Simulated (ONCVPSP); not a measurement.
# Pseudopotential generation for Fm: ONCV, PBEsol

Task: generate the file, and judge it by its errors in other configurations, its logarithmic derivatives, its ghosts and its cutoff.

The numbers are computed with ONCVPSP 4.0.1 (PBEsol, scalar-relativistic, spin-unpolarised reference atom).

### Step 1. The atom and the settings

Typed settings, in words:

| Quantity | Value |
| --- | --- |
| element | fermium (Fm, Z = 100) |
| type | optimised norm-conserving Vanderbilt (ONCV) |
| frozen core | [Xe] 4f14 5d10 |
| valence charge | 22 |
| reference configuration | 5f12 6s2 6p6 7s0.5 (charge +1.5) |
| partial waves | 6s+7s: rc 2.05 bohr, ncon 3, nbas 7, qcut 7.6 1/bohr, 2 projectors; 6p: rc 1.90 bohr, ncon 4, nbas 9, qcut 6.8 1/bohr, 2 projectors, debl 1.2 Ha; d scattering state at 0.25 Ha: rc 2.20 bohr, ncon 4, nbas 8, qcut 4.7 1/bohr, 2 projectors, debl 1.9 Ha; 5f: rc 1.45 bohr, ncon 4, nbas 9, qcut 13.5 1/bohr, local |
| local potential | the f channel |
| core correction | polynomial model core, fcfact 0.3 |

### Step 2. The generation run

File Fm.dat:

```
# ATOM AND REFERENCE CONFIGURATION
# atsym  z   nc   nv     iexc    psfile
  Fm 100.00   13    4  -116133      upf
#
#   n    l    f
    1    0    2.00
    2    0    2.00
    2    1    6.00
    3    0    2.00
    3    1    6.00
    3    2   10.00
    4    0    2.00
    4    1    6.00
    4    2   10.00
    4    3   14.00
    5    0    2.00
    5    1    6.00
    5    2   10.00
    5    3   12.00
    6    0    2.00
    6    1    6.00
    7    0    0.50
#
# PSEUDOPOTENTIAL AND OPTIMIZATION
# lmax
    3
#
#   l,   rc,      ep,       ncon, nbas, qcut
    0    2.05    0.00    3    7    7.60
    1    1.90    0.00    4    9    6.80
    2    2.20    0.25    4    8    4.70
    3    1.45    0.00    4    9   13.50
#
# LOCAL POTENTIAL
# lloc, lpopt,  rc(5),   dvloc0
    3    5    1.45    0.00
#
# VANDERBILT-KLEINMAN-BYLANDER PROJECTORs
# l, nproj, debl
    0    2    2.40
    1    2    1.20
    2    2    1.90
    3    0    4.00
#
# MODEL CORE CHARGE
# icmod, fcfact, rcfact
    1    0.30    0.00
#
# LOG DERIVATIVE ANALYSIS
# epsh1, epsh2, depsh
   -4.00    5.00    0.02
#
# OUTPUT GRID
# rlmax, drl
    6.00    0.01
#
# TEST CONFIGURATIONS
# ncnf
    4
# nvcnf
#   n    l    f
    4
    5    3   12.00
    6    0    2.00
    6    1    6.00
    7    0    2.00
#
    4
    5    3   12.00
    6    0    2.00
    6    1    6.00
    7    0    1.00
#
    4
    5    3   12.00
    6    0    2.00
    6    1    6.00
    7    0    0.00
#
    5
    5    3   12.00
    6    0    2.00
    6    1    6.00
    7    0    1.00
    7    1    1.00
#
```

Launch:

```
$ oncvpsp.x < Fm.dat > Fm.out
```

Output in Fm.out (without the consistency checks and plot data):

```text
ONCVPSP  (Optimized Norm-Conservinng Vanderbilt PSeudopotential)
scalar-relativistic version 4.0.1

#   n    l    f        energy (Ha)
    1    0    2.00    -5.2536695E+03
    2    0    2.00    -1.0154232E+03
    2    1    6.00    -8.1404623E+02
    3    0    2.00    -2.6323140E+02
    3    1    6.00    -2.0846774E+02
    3    2   10.00    -1.6744291E+02
    4    0    2.00    -7.0434855E+01
    4    1    6.00    -5.2639089E+01
    4    2   10.00    -3.7013401E+01
    4    3   14.00    -2.1205353E+01
    5    0    2.00    -1.6459801E+01
    5    1    6.00    -1.0754180E+01
    5    2   10.00    -5.4048549E+00
    5    3   12.00    -5.7540748E-01
    6    0    2.00    -2.6055247E+00
    6    1    6.00    -1.3105613E+00
    7    0    0.50    -4.6015319E-01

Reference configufation results
  iterations    29
  all-electron total energy (Ha)   -3.47251290D+04

Begin loop to  construct optimized pseudo wave functions
and semi-local pseudopoentials for all angular momenta

Calculating optimized projector #   1

 for l=   0

    Fraction of norm inside rc  0.961726
    Optimizing pswf for qcut=   7.60 a_B^-1,  ecut=  28.85 Ha
    Residual kinetic energy error=  2.78D-08 Ha

    Energy error per electron        Cutoff
         Ha          eV             Ha
         0.01000     0.27211       13.80
         0.00100     0.02721       17.87
         0.00010     0.00272       21.19
         0.00001     0.00027       23.70

Calculating optimized projector #   2

 for l=   0

    Fraction of norm inside rc  0.089116
    Optimizing pswf for qcut=   7.60 a_B^-1,  ecut=  28.85 Ha
    Residual kinetic energy error=  1.18D-08 Ha

    Energy error per electron        Cutoff
         Ha          eV             Ha
         0.01000     0.27211       11.17
         0.00100     0.02721       15.95
         0.00010     0.00272       19.60
         0.00001     0.00027       22.65

WARNING wellstate: negative energy specified for n= 7 l=  1
WARNING scattering state with energy  0.25000000
WARNING will be used for the first projector

   Wellstate for l =  1  n =  8
     eigenvalue =   0.2500
     asymptotic potential =   0.7500
     half-point radius =  6.6293

Calculating optimized projector #   1

 for l=   1

    Fraction of norm inside rc  0.744412
    Optimizing pswf for qcut=   6.80 a_B^-1,  ecut=  23.13 Ha
    Residual kinetic energy error=  5.36D-06 Ha

    Energy error per electron        Cutoff
         Ha          eV             Ha
         0.01000     0.27211       12.13
         0.00100     0.02721       16.54
         0.00010     0.00272       19.57
         0.00001     0.00027       22.94

Calculating optimized projector #   2

 for l=   1

    Fraction of norm inside rc  0.046616
    Optimizing pswf for qcut=   6.80 a_B^-1,  ecut=  23.13 Ha
    Residual kinetic energy error=  2.64D-06 Ha

    Energy error per electron        Cutoff
         Ha          eV             Ha
         0.01000     0.27211        5.54
         0.00100     0.02721       14.63
         0.00010     0.00272       18.52
         0.00001     0.00027       21.73

WARNING wellstate: moderately localized bound state found for n= 6 l=  2
WARNING scattering state with energy  0.05000000
WARNING will be used for the first projector

   Wellstate for l =  2  n =  7
     eigenvalue =   0.0500
     asymptotic potential =   0.5500
     half-point radius =  6.9844

   Wellstate for l =  2  n =  8
     eigenvalue =   1.9500
     asymptotic potential =   2.4500
     half-point radius =  3.9387

Calculating optimized projector #   1

 for l=   2

    Fraction of norm inside rc  0.143866
    Optimizing pswf for qcut=   4.70 a_B^-1,  ecut=  11.05 Ha
    Residual kinetic energy error=  1.17D-05 Ha

    Energy error per electron        Cutoff
         Ha          eV             Ha
         0.01000     0.27211        4.38
         0.00100     0.02721        6.17
         0.00010     0.00272        7.63
         0.00001     0.00027       12.22

Calculating optimized projector #   2

 for l=   2

    Fraction of norm inside rc  0.111927
    Optimizing pswf for qcut=   4.70 a_B^-1,  ecut=  11.05 Ha
    Residual kinetic energy error=  1.17D-04 Ha

    Energy error per electron        Cutoff
         Ha          eV             Ha
         0.01000     0.27211        6.09
         0.00100     0.02721        7.26
         0.00010     0.00272       12.61
         0.00001     0.00027       38.07

Calculating optimized projector #   1

 for l=   3

    Fraction of norm inside rc  0.795563
    Optimizing pswf for qcut=  13.51 a_B^-1,  ecut=  91.29 Ha
    Residual kinetic energy error=  3.98D-08 Ha

    Energy error per electron        Cutoff
         Ha          eV             Ha
         0.01000     0.27211       54.41
         0.00100     0.02721       64.37
         0.00010     0.00272       72.53
         0.00001     0.00027       79.05

Construct Vanderbilt / Kleinmman-Bylander projectors

B matrix Hermiticity error, ll=   0
   1   2    2.9850E-04

  Orthonormal projector coefficients  1.8516E+01  1.5780E+00

B matrix Hermiticity error, ll=   1
   1   2   -1.4262E-04

  Orthonormal projector coefficients  1.5494E+01  1.1477E+00

B matrix Hermiticity error, ll=   2
   1   2    9.6768E-05

  Orthonormal projector coefficients  9.8387E+00  6.6685E-01

Model core correction analysis
  based on d2Exc/dn_idn_j

d2excae - all-electron derivatives

   -1.490145D-02   -1.412135D-02   -9.747226D-03   -8.940398D-04
   -1.407393D-02   -2.051545D-02   -1.565427D-02   -9.845987D-04
   -9.769773D-03   -1.583853D-02   -1.663995D-02   -6.043805D-04
   -1.116062D-03   -1.312139D-03   -1.312419D-03   -1.971172D-04

d2excps - pseudofunction derivatives with no core correction

   -2.617393D-02   -2.120984D-02   -1.283876D-02   -1.618425D-03
   -2.116198D-02   -2.269278D-02   -1.697752D-02   -1.225999D-03
   -1.286166D-02   -1.716400D-02   -1.727460D-02   -7.346306D-04
   -1.843249D-03   -1.557508D-03   -1.451293D-03   -2.235963D-04

rms 2nd derivative error    4.004167E-03

Polynomial model core charge

d2excps - pseudofunction derivatives with core correction

   -1.655859D-02   -1.561899D-02   -1.079688D-02   -1.029116D-03
   -1.557162D-02   -1.882299D-02   -1.531408D-02   -8.675187D-04
   -1.081944D-02   -1.549823D-02   -1.645588D-02   -6.069599D-04
   -1.251168D-03   -1.194967D-03   -1.314866D-03   -1.861795D-04

rms 2nd derivative error    8.884531E-04

Pseudoatom total energy -161.887688

Diagnostic tests using Vanderbilt-Kleinman-Bylander pseudopotentials
  1 or more projectors used as specified by nproj input data

   l    rcore       rmatch      e in        delta e   norm test  slope test

   0   2.0568676   2.1193186  -2.6055247   0.0000026   1.0002016   1.0001917
   0   2.0568676   2.1193186  -0.4601532   0.0000038   1.0000410   1.0000264

   1   1.9029728   1.9607512  -1.3105613   0.0000012   1.0001599   1.0001788
   1   1.9029728   1.9607512   0.2500000   0.0000127   1.0003057   1.0003057

   2   2.2099483   2.2770471   0.0500000   0.0000019   1.0000963   1.0000963
   2   2.2099483   2.2770471   1.9500000   0.0000167   1.0004769   1.0004769

   3   1.4538629   1.4980053  -0.5754075   0.0000012   1.0000016   1.0000000

 Testing for bound ghosts
   n   l    E NL Schr. Eq   E Basis Diag.   E Cutoff

       0                      -11.434952     45.12  WARNING - GHOST(-)
   1   0       -2.605522       -2.605316     45.12
   2   0       -0.460149       -0.443310     45.12

       1                       -2.334169    109.21  WARNING - GHOST(-)
   2   1       -1.310560       -1.310513    109.21

   3   2       -0.349076       -0.343406     70.80

 Testing for highly-localized positive-energy ghosts
       l    <radius>/rc     E Basis Diag.   E Cutoff

       2        0.288166        2.726275     70.80  WARNING - GHOST(+)

Test configuration 0

   n   l     f        eae           eps        diff
   1   0  2.0000-5253.66951885
   2   0  2.0000-1015.42318592
   2   1  6.0000 -814.04623038
   3   0  2.0000 -263.23140104
   3   1  6.0000 -208.46773704
   3   2 10.0000 -167.44290620
   4   0  2.0000  -70.43485466
   4   1  6.0000  -52.63908890
   4   2 10.0000  -37.01340066
   4   3 14.0000  -21.20535270
   5   0  2.0000  -16.45980051
   5   1  6.0000  -10.75418044
   5   2 10.0000   -5.40485492
   5   3 12.0000   -0.57540748   -0.57540627    1.22D-06
   6   0  2.0000   -2.60552470   -2.60552214    2.56D-06
   6   1  6.0000   -1.31056130   -1.31056009    1.20D-06
   7   0  0.5000   -0.46015319   -0.46014940    3.79D-06

    Total energies and differences
      AE_ref= -3.47251290D+04  AE_tst= -3.47251290D+04  dif=  0.00D+00
      PS_ref= -1.61887688D+02  PS_tst= -1.61887688D+02  dif=  0.00D+00
      PSP excitation error=  0.00D+00

Test configuration 1

   n   l     f        eae           eps        diff
   1   0  2.0000-5253.27692646
   2   0  2.0000-1015.03217612
   2   1  6.0000 -813.65521090
   3   0  2.0000 -262.84175949
   3   1  6.0000 -208.07810883
   3   2 10.0000 -167.05324286
   4   0  2.0000  -70.04500724
   4   1  6.0000  -52.24920693
   4   2 10.0000  -36.62353116
   4   3 14.0000  -20.81563018
   5   0  2.0000  -16.06977744
   5   1  6.0000  -10.36382276
   5   2 10.0000   -5.01389507
   5   3 12.0000   -0.18358361   -0.18350550    7.81D-05
   6   0  2.0000   -2.21080198   -2.21099550   -1.94D-04
   6   1  6.0000   -0.91736314   -0.91742490   -6.18D-05
   7   0  2.0000   -0.14980045   -0.14980494   -4.49D-06

    Total energies and differences
      AE_ref= -3.47251290D+04  AE_tst= -3.47255797D+04  dif= -4.51D-01
      PS_ref= -1.61887688D+02  PS_tst= -1.62338776D+02  dif= -4.51D-01
      PSP excitation error=  3.49D-04

Test configuration 2

   n   l     f        eae           eps        diff
   1   0  2.0000-5253.52854785
   2   0  2.0000-1015.28289041
   2   1  6.0000 -813.90593203
   3   0  2.0000 -263.09168333
   3   1  6.0000 -208.32802530
   3   2 10.0000 -167.30317961
   4   0  2.0000  -70.29505273
   4   1  6.0000  -52.49927338
   4   2 10.0000  -36.87359090
   4   3 14.0000  -21.06560459
   5   0  2.0000  -16.31993579
   5   1  6.0000  -10.61418121
   5   2 10.0000   -5.26461542
   5   3 12.0000   -0.43491956   -0.43487787    4.17D-05
   6   0  2.0000   -2.46384262   -2.46391907   -7.65D-05
   6   1  6.0000   -1.16980109   -1.16983247   -3.14D-05
   7   0  1.0000   -0.35123301   -0.35123505   -2.04D-06

    Total energies and differences
      AE_ref= -3.47251290D+04  AE_tst= -3.47253315D+04  dif= -2.02D-01
      PS_ref= -1.61887688D+02  PS_tst= -1.62090315D+02  dif= -2.03D-01
      PSP excitation error=  1.51D-04

Test configuration 3

   n   l     f        eae           eps        diff
   1   0  2.0000-5253.81914445
   2   0  2.0000-1015.57198902
   2   1  6.0000 -814.19503552
   3   0  2.0000 -263.37950780
   3   1  6.0000 -208.61583635
   3   2 10.0000 -167.59102340
   4   0  2.0000  -70.58306208
   4   1  6.0000  -52.78731188
   4   2 10.0000  -37.16161629
   4   3 14.0000  -21.35349426
   5   0  2.0000  -16.60807488
   5   1  6.0000  -10.90261050
   5   2 10.0000   -5.55355990
   5   3 12.0000   -0.72425154   -0.72431244   -6.09D-05
   6   0  2.0000   -2.75575195   -2.75566096    9.10D-05
   6   1  6.0000   -1.45924758   -1.45920230    4.53D-05

    Total energies and differences
      AE_ref= -3.47251290D+04  AE_tst= -3.47248707D+04  dif=  2.58D-01
      PS_ref= -1.61887688D+02  PS_tst= -1.61629231D+02  dif=  2.58D-01
      PSP excitation error= -1.80D-04

Test configuration 4

   n   l     f        eae           eps        diff
   1   0  2.0000-5253.34858171
   2   0  2.0000-1015.10323147
   2   1  6.0000 -813.72625297
   3   0  2.0000 -262.91232249
   3   1  6.0000 -208.14866595
   3   2 10.0000 -167.12381477
   4   0  2.0000  -70.11571032
   4   1  6.0000  -52.31992809
   4   2 10.0000  -36.69424957
   4   3 14.0000  -20.88628789
   5   0  2.0000  -16.14062460
   5   1  6.0000  -10.43482328
   5   2 10.0000   -5.08517562
   5   3 12.0000   -0.25541400   -0.25540921    4.79D-06
   6   0  2.0000   -2.28414791   -2.28422324   -7.53D-05
   6   1  6.0000   -0.99006573   -0.99004330    2.24D-05
   7   0  1.0000   -0.19243163   -0.19243498   -3.35D-06
   7   1  1.0000   -0.06076819   -0.06076705    1.14D-06

    Total energies and differences
      AE_ref= -3.47251290D+04  AE_tst= -3.47254537D+04  dif= -3.25D-01
      PS_ref= -1.61887688D+02  PS_tst= -1.62212607D+02  dif= -3.25D-01
      PSP excitation error=  2.34D-04
```

Run time: 6.3 s. Hardware: 1 thread, shared host.

The projector energies used in the p channel were -1.311, 0.250 Ha; the program set a typed value aside. The projector energies used in the d channel were 0.050, 1.950 Ha; the program set a typed value aside.

Partial waves on a coarse radial grid (AE all-electron, PS pseudo):

```csv
r (bohr),6p AE,6p PS,6s AE,6s PS
0.110,-0.2169,0.0055,-0.2580,0.0306
0.220,0.3176,0.0240,0.4198,0.0807
0.330,0.0572,0.0603,-0.1306,0.1638
0.440,-0.3763,0.1191,-0.5881,0.2839
0.550,-0.4750,0.2026,-0.4517,0.4339
0.660,-0.2837,0.3084,-0.0050,0.5983
0.770,0.0284,0.4301,0.4592,0.7566
0.880,0.3386,0.5575,0.8037,0.8891
0.990,0.5895,0.6787,1.0032,0.9805
1.100,0.7658,0.7821,1.0805,1.0231
1.210,0.8726,0.8587,1.0708,1.0172
1.320,0.9226,0.9035,1.0066,0.9701
1.430,0.9299,0.9163,0.9128,0.8929
1.540,0.9068,0.9002,0.8067,0.7980
1.650,0.8635,0.8614,0.6994,0.6965
1.760,0.8076,0.8072,0.5976,0.5969
1.870,0.7450,0.7448,0.5047,0.5046
1.980,0.6797,0.6796,0.4224,0.4224
2.090,0.6148,0.6147,0.3509,0.3509
2.200,0.5520,0.5519,0.2897,0.2896
2.310,0.4927,0.4926,0.2379,0.2379
2.420,0.4376,0.4375,0.1946,0.1945
2.530,0.3869,0.3869,0.1585,0.1585
2.640,0.3409,0.3408,0.1287,0.1287
2.750,0.2994,0.2994,0.1042,0.1042
2.860,0.2622,0.2622,0.0842,0.0842
```

Densities times 4π (e/bohr³); a dash where the program caps the true core:

```csv
r (bohr),pseudo valence,true core,model core
0.110,0.1817,–,113.4
0.330,4.05,–,105.2
0.550,21.37,–,76.28
0.770,26.63,48.38,37.42
0.990,17.21,11.15,10.98
1.210,10.02,2.25,2.25
1.430,5.834,0.4428,0.4428
1.650,3.233,0.08769,0.08769
1.870,1.72,0.01762,0.01762
2.090,0.9067,0.003597,0.003597
2.310,0.4823,0.0007435,0.0007435
2.530,0.2622,0.0001554,0.0001554
2.750,0.1471,3.282e-05,3.282e-05
```

### Step 3. Transferability, from the output's test configurations

Excitation and ionisation energies from 5f12 6s2 6p6 7s0.5, with the error of the potential.

| valence configuration | charge | ΔE all-electron (eV) | error AE − PS (meV) |
| --- | --- | --- | --- |
| 5f12 6s2 6p6 7s2 | 0 | -12.265 | +9.5 |
| 5f12 6s2 6p6 7s1 | +1 | -5.510 | +4.1 |
| 5f12 6s2 6p6 7s0 | +2 | 7.028 | -4.9 |
| 5f12 6s2 6p6 7s1 7p1 | 0 | -8.835 | +6.4 |

### Step 4. Logarithmic derivatives

Taken from the files of the generation run. The phase is arctan(r·R′/R) of the radial function R, unwrapped, with energies in Ha. A pole is an energy at which the radial function vanishes at the test radius. The pseudo phase is shifted by a multiple of π to meet the all-electron one at the reference energy. Levels narrower than the energy grid can be missing from the poles. Where the grid stepped over a known ghost or core level, its pole and its step of π were put in at the level's energy. The last column is the largest difference on the grid between −0.5 and +0.5 Ha.

```tsv
channel	radius (bohr)	reference (Ha)	poles AE	poles PS	window around the reference with phases within 0.05 rad (Ha)	largest difference near zero (rad)
s	2.08	-0.46	-2.36, 4.01	-2.36, 3.92	the whole range	0.001
p	1.93	-1.31	-0.23	-2.33, -0.23	above -2.3	0.000
d	2.24	0.05	1.01	1.01, 2.74	below 2.6	0.001
f	1.47	-0.58	0.31	0.34	below 2.1	0.007
```

Phases (rad) along the scan:

```csv
E (Ha),f AE,f PS,s AE,s PS
-3.98,1.228,1.233,1.250,1.250
-3.50,1.188,1.194,1.135,1.135
-3.02,1.130,1.138,0.508,0.508
-2.54,1.038,1.049,-1.436,-1.436
-2.06,0.868,0.883,-1.686,-1.686
-1.58,0.469,0.491,-1.798,-1.798
-1.10,-0.448,-0.436,-1.908,-1.909
-0.62,-1.152,-1.152,-2.076,-2.076
-0.14,-1.434,-1.431,-2.437,-2.437
0.34,-1.578,-1.571,-3.284,-3.285
0.82,-1.675,-1.662,-4.044,-4.045
1.30,-1.757,-1.736,-4.348,-4.349
1.78,-1.842,-1.806,-4.487,-4.489
2.26,-1.944,-1.885,-4.568,-4.570
2.74,-2.088,-1.985,-4.621,-4.624
3.22,-2.323,-2.126,-4.661,-4.664
3.70,-2.739,-2.351,-4.693,-4.698
4.18,-3.351,-2.733,-4.722,-4.729
4.66,-3.858,-3.283,-4.750,-4.760
```

### Step 5. Plane-wave cutoff and ghosts

Read off the output, the cutoffs (Ha) at which the residual kinetic energy of the hardest occupied pseudo-wave falls to 1 and 0.1 mHa per electron: 64 Ha and 73 Ha.

The program's own ghost test: GHOST(-) flagged for s at -311.2 eV, p at -63.5 eV; GHOST(+) flagged for d at 74.2 eV.

Cutoff (Ha) at which the first wave of each channel reaches a given error (Ha per electron):

```csv
error,s,p,d,f
1.0e-02,13.8,12.1,4.4,54.4
3.2e-03,16.0,14.6,5.3,59.7
1.0e-03,17.9,16.5,6.2,64.4
3.2e-04,19.5,18.2,6.9,68.8
1.0e-04,21.2,19.6,7.6,72.5
3.2e-05,22.4,21.0,8.8,76.0
1.0e-05,23.7,22.9,12.2,79.1
```

### Step 6. Results

| quantity | value |
| --- | --- |
| cutoffs for 1 and 0.1 mHa per electron, occupied waves | 64 Ha and 73 Ha |
| bound ghosts | s at -311.16 eV, p at -63.52 eV |
| GHOST(+) flags | d at 74 eV |
| largest test error (AE − PS) | +9.5 meV, for 5f12 6s2 6p6 7s2 |
| largest phase difference near zero energy, channels read | 0.007 rad |
| rms error of d²Exc/dn², without and with the model core | 4.00 and 0.89 mHa |
| projector energies reset by the program | p: -1.311, 0.250 Ha; d: 0.050, 1.950 Ha |

In words: A bound ghost (s, p) makes it unfit for use: electrons can fall into a state that the atom doesn't have. By total energies transferability is good: the largest error is 9.5 meV on 12.3 eV, for 5f12 6s2 6p6 7s2. Atomic tests can pass in spite of a ghost, since they solve only for the levels asked. The potential is hard: the looser tolerance needs 64 Ha. At the looser tolerance the 5f wave is the slowest; 6s needs 18 Ha. Near zero energy the phases of the channels with partial waves agree within 0.007 rad. The pseudo curves have a pole with no partner nearby in the atom's: p at -2.33 Ha. The program also flags highly localised states, GHOST(+) (d). These are tests on the free atom; a crystal test is still owed.
